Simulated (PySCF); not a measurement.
# C3H8O2Si: core binding energies at several levels of theory, part 4 of 4

PySCF 2.14.0. Atoms count from 0.

**9. Core-electron binding energies: SCAN, X2C**

The job: settings as JSON, then the geometry in Å.

```
{"job": {"kind": "xps", "basis": "def2-TZVP"}, "charge": 0, "multiplicity": 1}
C      1.964809     0.834469     0.037568
C      0.515779     0.654094     0.390078
O     -0.211532     1.610499     0.587647
C     -0.019707    -0.748594     0.463589
Si    -1.568908    -0.896814    -0.632656
O     -2.587066     0.325228    -0.174057
H      2.173228     0.354407    -0.932196
H      2.211824     1.901977    -0.011190
H      2.600080     0.331827     0.783999
H     -0.386473    -0.916434     1.491316
H      0.739909    -1.511689     0.239329
H     -2.223635    -2.215964    -0.409165
H     -1.145162    -0.802127    -2.065160
H     -2.068998     1.068350     0.184667
```

Method: delta-SCF UKS SCAN, def2-TZVP on the ionised atom, pcseg-1 elsewhere, spin-free X2C.

Standard output:

```text
ground state, core basis on atom 0 (C), 145 functions
  cycle   1  E = -559.45542962  |g| = 9.79e-01
  cycle   2  E = -558.74081434  |g| = 2.08e+00
  cycle   3  E = -559.62105598  |g| = 3.46e-01
  cycle   4  E = -559.64710397  |g| = 1.15e-01
  cycle   5  E = -559.64915185  |g| = 6.29e-02
  cycle   6  E = -559.64993597  |g| = 8.10e-03
  cycle   7  E = -559.64995207  |g| = 2.49e-03
  cycle   8  E = -559.64995219  |g| = 9.50e-04
  cycle   9  E = -559.64995280  |g| = 1.47e-04
  E(ground) = -559.69491874 Eh
hole in C 1s of atom 0
  cycle   1  E = -548.38822400  |g| = 1.47e+00
  cycle   2  E = -546.84606563  |g| = 2.02e+00
  cycle   3  E = -548.65164802  |g| = 7.85e-01
  cycle   4  E = -548.83735164  |g| = 4.77e-01
  cycle   5  E = -548.91414694  |g| = 1.92e-01
  cycle   6  E = -548.92750819  |g| = 8.10e-02
  cycle   7  E = -548.93002886  |g| = 2.02e-02
  cycle   8  E = -548.93021505  |g| = 7.30e-03
  cycle   9  E = -548.93024978  |g| = 3.04e-03
  cycle  10  E = -548.93025536  |g| = 1.17e-03
  cycle  11  E = -548.93025819  |g| = 5.12e-04
  cycle  12  E = -548.93025804  |g| = 2.17e-04
  E(ion) = -548.97378635 Eh   <S^2> = 0.7658   hole on atom = 1.000   binding energy = 291.737 eV
ground state, core basis on atom 1 (C), 145 functions
  cycle   1  E = -559.65605860  |g| = 2.24e-02
  cycle   2  E = -559.65602428  |g| = 2.42e-02
  cycle   3  E = -559.65616751  |g| = 7.41e-03
  cycle   4  E = -559.65617700  |g| = 4.30e-03
  cycle   5  E = -559.65617971  |g| = 5.61e-04
  cycle   6  E = -559.65617848  |g| = 3.53e-04
  E(ground) = -559.70099701 Eh
hole in C 1s of atom 1
  cycle   1  E = -548.30460422  |g| = 1.47e+00
  cycle   2  E = -545.85083329  |g| = 2.36e+00
  cycle   3  E = -548.45239156  |g| = 9.15e-01
  cycle   4  E = -548.72684597  |g| = 5.54e-01
  cycle   5  E = -548.79773699  |g| = 3.46e-01
  cycle   6  E = -548.83429055  |g| = 1.68e-01
  cycle   7  E = -548.84871380  |g| = 2.98e-02
  cycle   8  E = -548.84922883  |g| = 1.11e-02
  cycle   9  E = -548.84932546  |g| = 5.48e-03
  cycle  10  E = -548.84936577  |g| = 2.94e-03
  cycle  11  E = -548.84939066  |g| = 1.77e-03
  cycle  12  E = -548.84940009  |g| = 7.76e-04
  cycle  13  E = -548.84940092  |g| = 4.71e-04
  E(ion) = -548.89262763 Eh   <S^2> = 0.8037   hole on atom = 1.000   binding energy = 294.111 eV
ground state, core basis on atom 2 (O), 145 functions
  cycle   1  E = -559.67493523  |g| = 4.15e-02
  cycle   2  E = -559.67380171  |g| = 8.50e-02
  cycle   3  E = -559.67516923  |g| = 1.54e-02
  cycle   4  E = -559.67521353  |g| = 3.79e-03
  cycle   5  E = -559.67521820  |g| = 5.24e-04
  cycle   6  E = -559.67521673  |g| = 2.08e-04
  E(ground) = -559.71794983 Eh
hole in O 1s of atom 2
  cycle   1  E = -539.07159467  |g| = 2.14e+00
  cycle   2  E = -537.56814435  |g| = 2.21e+00
  cycle   3  E = -539.38092559  |g| = 9.80e-01
  cycle   4  E = -539.82817397  |g| = 3.98e-01
  cycle   5  E = -539.87364031  |g| = 1.60e-01
  cycle   6  E = -539.88182548  |g| = 7.75e-02
  cycle   7  E = -539.88474825  |g| = 1.11e-02
  cycle   8  E = -539.88480861  |g| = 3.04e-03
  cycle   9  E = -539.88481344  |g| = 1.16e-03
  cycle  10  E = -539.88481419  |g| = 5.36e-04
  cycle  11  E = -539.88481431  |g| = 2.31e-04
  E(ion) = -539.92903630 Eh   <S^2> = 0.7641   hole on atom = 1.000   binding energy = 538.484 eV
ground state, core basis on atom 3 (C), 145 functions
  cycle   1  E = -559.65086900  |g| = 5.82e-02
  cycle   2  E = -559.64762216  |g| = 1.40e-01
  cycle   3  E = -559.65149768  |g| = 9.49e-03
  cycle   4  E = -559.65151697  |g| = 2.22e-03
  cycle   5  E = -559.65151955  |g| = 7.01e-04
  cycle   6  E = -559.65151925  |g| = 2.39e-04
  E(ground) = -559.69692471 Eh
hole in C 1s of atom 3
  cycle   1  E = -548.39589142  |g| = 1.48e+00
  cycle   2  E = -547.41335254  |g| = 1.91e+00
  cycle   3  E = -548.74508858  |g| = 7.03e-01
  cycle   4  E = -548.84184009  |g| = 5.26e-01
  cycle   5  E = -548.94961402  |g| = 9.65e-02
  cycle   6  E = -548.95218728  |g| = 5.89e-02
  cycle   7  E = -548.95349577  |g| = 1.12e-02
  cycle   8  E = -548.95355055  |g| = 3.71e-03
  cycle   9  E = -548.95355853  |g| = 1.03e-03
  cycle  10  E = -548.95355981  |g| = 4.94e-04
  E(ion) = -548.99704212 Eh   <S^2> = 0.7657   hole on atom = 1.000   binding energy = 291.159 eV
ground state, core basis on atom 4 (Si), 147 functions
  cycle   1  E = -559.68481747  |g| = 5.22e-02
  cycle   2  E = -559.68472684  |g| = 4.99e-02
  cycle   3  E = -559.68514204  |g| = 1.57e-02
  cycle   4  E = -559.68518943  |g| = 3.67e-03
  cycle   5  E = -559.68518938  |g| = 1.87e-03
  cycle   6  E = -559.68519203  |g| = 7.41e-04
  cycle   7  E = -559.68519025  |g| = 1.63e-04
  E(ground) = -559.68865526 Eh
hole in Si 1s of atom 4
  cycle   1  E = -490.72053891  |g| = 2.95e+00
  cycle   2  E = -489.35127374  |g| = 2.18e+00
  cycle   3  E = -488.33512226  |g| = 1.94e+00
  cycle   4  E = -491.50351840  |g| = 5.39e-01
  cycle   5  E = -491.55094110  |g| = 4.87e-01
  cycle   6  E = -491.64044629  |g| = 1.44e-01
  cycle   7  E = -491.64953033  |g| = 2.95e-02
  cycle   8  E = -491.64987232  |g| = 2.25e-02
  cycle   9  E = -491.65005575  |g| = 5.83e-03
  cycle  10  E = -491.65007273  |g| = 2.05e-03
  cycle  11  E = -491.65007524  |g| = 5.97e-04
  cycle  12  E = -491.65007455  |g| = 1.42e-04
  E(ion) = -491.66165864 Eh   <S^2> = 0.7519   hole on atom = 1.000   binding energy = 1851.109 eV
hole in Si 2p of atom 4
  cycle   1  E = -555.39742452  |g| = 1.18e+00
  cycle   2  E = -554.82664350  |g| = 1.32e+00
  cycle   3  E = -555.50438300  |g| = 6.40e-01
  cycle   4  E = -555.68360809  |g| = 2.40e-01
  cycle   5  E = -555.69839282  |g| = 1.54e-01
  cycle   6  E = -555.70853884  |g| = 3.10e-02
  cycle   7  E = -555.70899691  |g| = 9.26e-03
  cycle   8  E = -555.70902304  |g| = 5.03e-03
  cycle   9  E = -555.70903465  |g| = 1.49e-03
  cycle  10  E = -555.70903541  |g| = 4.85e-04
  E(ion) = -555.72449926 Eh   <S^2> = 0.7515   hole on atom = 1.003   binding energy = 107.870 eV
  2p3/2 = 107.637 eV   2p1/2 = 108.249 eV
ground state, core basis on atom 5 (O), 145 functions
  cycle   1  E = -559.67960750  |g| = 5.46e-02
  cycle   2  E = -559.67845617  |g| = 9.66e-02
  cycle   3  E = -559.68012520  |g| = 8.46e-03
  cycle   4  E = -559.68014045  |g| = 1.96e-03
  cycle   5  E = -559.68014122  |g| = 4.90e-04
  E(ground) = -559.72204218 Eh
hole in O 1s of atom 5
  cycle   1  E = -539.09316311  |g| = 2.13e+00
  cycle   2  E = -538.42384184  |g| = 2.05e+00
  cycle   3  E = -539.71510804  |g| = 6.45e-01
  cycle   4  E = -539.75203347  |g| = 5.60e-01
  cycle   5  E = -539.86821324  |g| = 1.81e-01
  cycle   6  E = -539.88158771  |g| = 4.74e-02
  cycle   7  E = -539.88278404  |g| = 6.67e-03
  cycle   8  E = -539.88280452  |g| = 3.50e-03
  cycle   9  E = -539.88281124  |g| = 9.78e-04
  cycle  10  E = -539.88281084  |g| = 3.12e-04
  E(ion) = -539.92666262 Eh   <S^2> = 0.7611   hole on atom = 1.000   binding energy = 538.660 eV
```

Wall time 38 s (1 thread of AMD EPYC 7R43, shared host); peak memory 0.53 GiB.

Binding energies by hole, beside the orbital energy of the ground state; the difference holds orbital relaxation and, for a density functional, its self-interaction error:

```csv
hole,stands for,environment,ΔSCF (eV; 2p as the shell's mean),−ε (eV),⟨S²⟩
C1s on C0,C0,methyl carbon α to a carbonyl,291.74,274.1,0.766
C1s on C1,C1,ketone carbonyl carbon,294.11,276.5,0.804
O1s on O2,O2,ketone oxygen,538.48,516.6,0.764
C1s on C3,C3,"sp3 CH2 bonded to Si, α to a carbonyl",291.16,273.9,0.766
Si1s on Si4,Si4,"silicon bonded to C, O, 2 H",1851.11,1794.8,0.752
Si2p on Si4,Si4,"silicon bonded to C, O, 2 H",107.84,96.7,0.751
O1s on O5,O5,"oxygen bonded to Si, H",538.66,516.2,0.761
```

With the spin-orbit splitting: Si4 2p3/2 107.64, 2p1/2 108.25 eV. The table gives each 2p level as the mean over the whole 2p shell (two parts 2p3/2, one part 2p1/2), which differs a little from the single hole in the log.

**10. Core-electron binding energies: SCAN, non-relativistic**

Same as in step 9 but for these lines:

```diff
@@ -1,2 +1,2 @@
-{"job": {"kind": "xps", "basis": "def2-TZVP"}, "charge": 0, "multiplicity": 1}
+{"job": {"kind": "xps", "x2c": false}, "charge": 0, "multiplicity": 1}
 C      1.964809     0.834469     0.037568
```

Level: delta-SCF UKS SCAN, pcX-2 on the ionised atom, pcseg-1 elsewhere, non-relativistic.

Standard output:

```text
ground state, core basis on atom 0 (C), 159 functions
  cycle   1  E = -558.76340556  |g| = 9.75e-01
  cycle   2  E = -558.06022953  |g| = 2.07e+00
  cycle   3  E = -558.92736140  |g| = 3.45e-01
  cycle   4  E = -558.95310151  |g| = 1.16e-01
  cycle   5  E = -558.95519730  |g| = 6.29e-02
  cycle   6  E = -558.95598316  |g| = 8.02e-03
  cycle   7  E = -558.95599635  |g| = 2.45e-03
  cycle   8  E = -558.95599883  |g| = 9.30e-04
  cycle   9  E = -558.95599863  |g| = 1.51e-04
  E(ground) = -559.00065465 Eh
hole in C 1s of atom 0
  cycle   1  E = -547.69631821  |g| = 1.50e+00
  cycle   2  E = -546.09548594  |g| = 2.18e+00
  cycle   3  E = -548.00841059  |g| = 7.44e-01
  cycle   4  E = -548.14651228  |g| = 5.19e-01
  cycle   5  E = -548.23772695  |g| = 1.95e-01
  cycle   6  E = -548.25150405  |g| = 8.05e-02
  cycle   7  E = -548.25394361  |g| = 1.94e-02
  cycle   8  E = -548.25409691  |g| = 8.99e-03
  cycle   9  E = -548.25414290  |g| = 2.93e-03
  cycle  10  E = -548.25414953  |g| = 1.28e-03
  cycle  11  E = -548.25415030  |g| = 4.92e-04
  E(ion) = -548.29767400 Eh   <S^2> = 0.7671   hole on atom = 1.000   binding energy = 291.243 eV
ground state, core basis on atom 1 (C), 159 functions
  cycle   1  E = -558.96220139  |g| = 4.21e-02
  cycle   2  E = -558.96218603  |g| = 2.04e-02
  cycle   3  E = -558.96224816  |g| = 1.35e-02
  cycle   4  E = -558.96229317  |g| = 3.85e-03
  cycle   5  E = -558.96229632  |g| = 1.04e-03
  cycle   6  E = -558.96229693  |g| = 3.66e-04
  E(ground) = -559.00688594 Eh
hole in C 1s of atom 1
  cycle   1  E = -547.61186762  |g| = 1.51e+00
  cycle   2  E = -545.10333476  |g| = 2.53e+00
  cycle   3  E = -547.81561311  |g| = 8.75e-01
  cycle   4  E = -548.04370002  |g| = 5.78e-01
  cycle   5  E = -548.12144634  |g| = 3.48e-01
  cycle   6  E = -548.16116705  |g| = 1.49e-01
  cycle   7  E = -548.17228640  |g| = 2.82e-02
  cycle   8  E = -548.17274422  |g| = 1.28e-02
  cycle   9  E = -548.17286598  |g| = 5.46e-03
  cycle  10  E = -548.17290724  |g| = 3.26e-03
  cycle  11  E = -548.17293771  |g| = 1.91e-03
  cycle  12  E = -548.17294846  |g| = 9.40e-04
  cycle  13  E = -548.17295022  |g| = 4.60e-04
  E(ion) = -548.21633158 Eh   <S^2> = 0.8116   hole on atom = 1.000   binding energy = 293.626 eV
ground state, core basis on atom 2 (O), 159 functions
  cycle   1  E = -558.98227177  |g| = 5.96e-02
  cycle   2  E = -558.98115573  |g| = 8.37e-02
  cycle   3  E = -558.98227820  |g| = 3.55e-02
  cycle   4  E = -558.98249675  |g| = 8.54e-03
  cycle   5  E = -558.98251265  |g| = 5.96e-04
  cycle   6  E = -558.98251360  |g| = 2.79e-04
  E(ground) = -559.02500298 Eh
hole in O 1s of atom 2
  cycle   1  E = -538.39201636  |g| = 2.22e+00
  cycle   2  E = -536.85111726  |g| = 2.44e+00
  cycle   3  E = -538.78260249  |g| = 9.27e-01
  cycle   4  E = -539.16787643  |g| = 4.19e-01
  cycle   5  E = -539.22046012  |g| = 1.46e-01
  cycle   6  E = -539.22689144  |g| = 7.54e-02
  cycle   7  E = -539.22966474  |g| = 1.04e-02
  cycle   8  E = -539.22971488  |g| = 3.72e-03
  cycle   9  E = -539.22972162  |g| = 1.36e-03
  cycle  10  E = -539.22972262  |g| = 5.54e-04
  cycle  11  E = -539.22972196  |g| = 1.91e-04
  E(ion) = -539.27347309 Eh   <S^2> = 0.7648   hole on atom = 1.000   binding energy = 537.467 eV
ground state, core basis on atom 3 (C), 159 functions
  cycle   1  E = -558.95673622  |g| = 7.35e-02
  cycle   2  E = -558.95283402  |g| = 1.54e-01
  cycle   3  E = -558.95743120  |g| = 1.86e-02
  cycle   4  E = -558.95749033  |g| = 8.31e-03
  cycle   5  E = -558.95750760  |g| = 1.11e-03
  cycle   6  E = -558.95750628  |g| = 3.23e-04
  E(ground) = -559.00264766 Eh
hole in C 1s of atom 3
  cycle   1  E = -547.70453128  |g| = 1.51e+00
  cycle   2  E = -546.67028931  |g| = 2.07e+00
  cycle   3  E = -548.09919577  |g| = 6.59e-01
  cycle   4  E = -548.14893684  |g| = 5.67e-01
  cycle   5  E = -548.27442008  |g| = 9.84e-02
  cycle   6  E = -548.27692262  |g| = 5.95e-02
  cycle   7  E = -548.27823776  |g| = 1.22e-02
  cycle   8  E = -548.27829268  |g| = 5.35e-03
  cycle   9  E = -548.27830664  |g| = 1.03e-03
  cycle  10  E = -548.27830811  |g| = 5.59e-04
  cycle  11  E = -548.27830829  |g| = 2.32e-04
  E(ion) = -548.32181987 Eh   <S^2> = 0.7674   hole on atom = 1.000   binding energy = 290.640 eV
ground state, core basis on atom 4 (Si), 170 functions
  cycle   1  E = -559.00147785  |g| = 3.49e-02
  cycle   2  E = -559.00151068  |g| = 2.64e-02
  cycle   3  E = -559.00165201  |g| = 6.58e-03
  cycle   4  E = -559.00166010  |g| = 3.20e-03
  cycle   5  E = -559.00166163  |g| = 1.44e-03
  cycle   6  E = -559.00166224  |g| = 3.86e-04
  E(ground) = -559.00572889 Eh
hole in Si 1s of atom 4
  cycle   1  E = -490.22427897  |g| = 4.32e+00
  cycle   2  E = -488.86540315  |g| = 2.55e+00
  cycle   3  E = -487.55375558  |g| = 2.10e+00
  cycle   4  E = -491.11099425  |g| = 5.55e-01
  cycle   5  E = -491.16341398  |g| = 5.00e-01
  cycle   6  E = -491.25510779  |g| = 1.77e-01
  cycle   7  E = -491.26800327  |g| = 3.73e-02
  cycle   8  E = -491.26837492  |g| = 2.90e-02
  cycle   9  E = -491.26870450  |g| = 4.79e-03
  cycle  10  E = -491.26871423  |g| = 1.75e-03
  cycle  11  E = -491.26871607  |g| = 4.65e-04
  E(ion) = -491.27983877 Eh   <S^2> = 0.7521   hole on atom = 1.000   binding energy = 1842.915 eV
hole in Si 2p of atom 4
  cycle   1  E = -554.71734737  |g| = 1.23e+00
  cycle   2  E = -554.28250462  |g| = 1.32e+00
  cycle   3  E = -554.88510224  |g| = 5.51e-01
  cycle   4  E = -555.00944837  |g| = 2.46e-01
  cycle   5  E = -555.02585952  |g| = 1.39e-01
  cycle   6  E = -555.03400623  |g| = 3.23e-02
  cycle   7  E = -555.03445042  |g| = 1.16e-02
  cycle   8  E = -555.03449080  |g| = 5.67e-03
  cycle   9  E = -555.03450524  |g| = 1.25e-03
  cycle  10  E = -555.03450533  |g| = 4.24e-04
  E(ion) = -555.04950833 Eh   <S^2> = 0.7518   hole on atom = 1.003   binding energy = 107.654 eV
  2p3/2 = 107.422 eV   2p1/2 = 108.039 eV
ground state, core basis on atom 5 (O), 159 functions
  cycle   1  E = -558.98702096  |g| = 6.40e-02
  cycle   2  E = -558.98642317  |g| = 7.24e-02
  cycle   3  E = -558.98725146  |g| = 2.69e-02
  cycle   4  E = -558.98736650  |g| = 5.18e-03
  cycle   5  E = -558.98737294  |g| = 1.90e-03
  cycle   6  E = -558.98737226  |g| = 4.55e-04
  E(ground) = -559.02905477 Eh
hole in O 1s of atom 5
  cycle   1  E = -538.41437447  |g| = 2.21e+00
  cycle   2  E = -537.69893528  |g| = 2.30e+00
  cycle   3  E = -539.09530768  |g| = 5.86e-01
  cycle   4  E = -539.07563442  |g| = 6.05e-01
  cycle   5  E = -539.21605406  |g| = 1.71e-01
  cycle   6  E = -539.22795977  |g| = 4.73e-02
  cycle   7  E = -539.22916685  |g| = 7.32e-03
  cycle   8  E = -539.22919200  |g| = 3.44e-03
  cycle   9  E = -539.22919774  |g| = 9.77e-04
  cycle  10  E = -539.22919760  |g| = 3.18e-04
  E(ion) = -539.27234934 Eh   <S^2> = 0.7618   hole on atom = 1.000   binding energy = 537.607 eV
```

Run time: 39 s. Hardware: 1 thread of AMD EPYC 7R43, shared host; peak memory 0.66 GiB.

Binding energies by hole, beside the orbital energy of the ground state; the difference holds orbital relaxation and, for a density functional, its self-interaction error:

```csv
hole,stands for,environment,ΔSCF (eV; 2p as the shell's mean),−ε (eV),⟨S²⟩
C1s on C0,C0,methyl carbon α to a carbonyl,291.24,274.1,0.767
C1s on C1,C1,ketone carbonyl carbon,293.63,276.5,0.812
O1s on O2,O2,ketone oxygen,537.47,516.3,0.765
C1s on C3,C3,"sp3 CH2 bonded to Si, α to a carbonyl",290.64,273.9,0.767
Si1s on Si4,Si4,"silicon bonded to C, O, 2 H",1842.92,1789.7,0.752
Si2p on Si4,Si4,"silicon bonded to C, O, 2 H",107.63,96.7,0.752
O1s on O5,O5,"oxygen bonded to Si, H",537.61,515.9,0.762
```

With the spin-orbit splitting: Si4 2p3/2 107.42, 2p1/2 108.04 eV. The table gives each 2p level as the mean over the whole 2p shell (two parts 2p3/2, one part 2p1/2), which differs a little from the single hole in the log.

**11. Results**

The summary covers parts 1 to 4.

| quantity | value |
| --- | --- |
| point group | C1 |
| rotational constants (main isotopes) | 5.38, 1.85, 1.52 GHz |
| C1s binding energies, SCAN/pcX-2 | C1 293.72, C0 291.35, C3 290.74 eV |
| O1s binding energies, SCAN/pcX-2 | O5 537.99, O2 537.85 eV |
| Si1s binding energies, SCAN/pcX-2 | Si4 1847.26 eV |
| Si2p binding energies, SCAN/pcX-2 | Si4 107.59 eV |
| C1s binding energies, B3LYP/pcX-2 | C1 293.90, C0 291.47, C3 290.81 eV |
| O1s binding energies, B3LYP/pcX-2 | O5 537.78, O2 537.72 eV |
| Si1s binding energies, B3LYP/pcX-2 | Si4 1845.95 eV |
| Si2p binding energies, B3LYP/pcX-2 | Si4 107.57 eV |
| C1s binding energies, PBE0/pcX-2 | C1 293.40, C0 290.90, C3 290.31 eV |
| O1s binding energies, PBE0/pcX-2 | O5 537.27, O2 537.21 eV |
| Si1s binding energies, PBE0/pcX-2 | Si4 1845.08 eV |
| Si2p binding energies, PBE0/pcX-2 | Si4 107.22 eV |
| C1s binding energies, PBE/pcX-2 | C1 292.69, C0 290.45, C3 289.88 eV |
| O1s binding energies, PBE/pcX-2 | O5 536.97, O2 536.89 eV |
| Si1s binding energies, PBE/pcX-2 | Si4 1843.88 eV |
| Si2p binding energies, PBE/pcX-2 | Si4 106.84 eV |
| C1s binding energies, SCAN/pcX-1 | C1 293.74, C0 291.35, C3 290.76 eV |
| O1s binding energies, SCAN/pcX-1 | O5 538.11, O2 537.93 eV |
| Si1s binding energies, SCAN/pcX-1 | Si4 1847.40 eV |
| Si2p binding energies, SCAN/pcX-1 | Si4 107.84 eV |
| C1s binding energies, SCAN/def2-TZVP | C1 294.11, C0 291.74, C3 291.16 eV |
| O1s binding energies, SCAN/def2-TZVP | O5 538.66, O2 538.48 eV |
| Si1s binding energies, SCAN/def2-TZVP | Si4 1851.11 eV |
| Si2p binding energies, SCAN/def2-TZVP | Si4 107.84 eV |
| C1s binding energies, SCAN/pcX-2, non-relativistic | C1 293.63, C0 291.24, C3 290.64 eV |
| O1s binding energies, SCAN/pcX-2, non-relativistic | O5 537.61, O2 537.47 eV |
| Si1s binding energies, SCAN/pcX-2, non-relativistic | Si4 1842.92 eV |
| Si2p binding energies, SCAN/pcX-2, non-relativistic | Si4 107.63 eV |
| property runs in this session | 8, of which 1 failed and 0 gave unsound results |

**Reading.** Single values in the summary come from the first sound run of each kind (SCAN/pcX-2), which need not be the best level. The start of the PBE0/def2-SVP relaxation was shaken at random by about 0.01 Å, so part of the energy gained, and of the first lengths quoted, undoes that. The optimisation took 9 steps and gained 0.251 eV; among the close pairs (by a distance rule), C3–Si4 changed most, from 1.963 to 1.904 Å. At SCAN/pcX-2: The C1s levels kept as sound span 2.98 eV, from C3 (sp3 CH2 bonded to Si, α to a carbonyl) up to C1 (ketone carbonyl carbon). At SCAN/pcX-2: O5 (oxygen bonded to Si, H) binds its O1s electron 0.14 eV more tightly than O2 (ketone oxygen). At B3LYP/pcX-2: the O1s levels computed lie within 0.07 eV of one another, too close to rank. At PBE0/pcX-2: the O1s levels computed lie within 0.06 eV of one another, too close to rank. At PBE/pcX-2: C1 (ketone carbonyl carbon) binds its C1s electron 2.81 eV more tightly than C3 (sp3 CH2 bonded to Si, α to a carbonyl). At SCAN/pcX-1: The O1s levels kept as sound span 0.17 eV, from O2 (ketone oxygen) up to O5 (oxygen bonded to Si, H). At SCAN/def2-TZVP: C1 (ketone carbonyl carbon) binds its C1s electron 2.95 eV more tightly than C3 (sp3 CH2 bonded to Si, α to a carbonyl). At SCAN/pcX-2, non-relativistic: C1 (ketone carbonyl carbon) binds its C1s electron 2.99 eV more tightly than C3 (sp3 CH2 bonded to Si, α to a carbonyl).
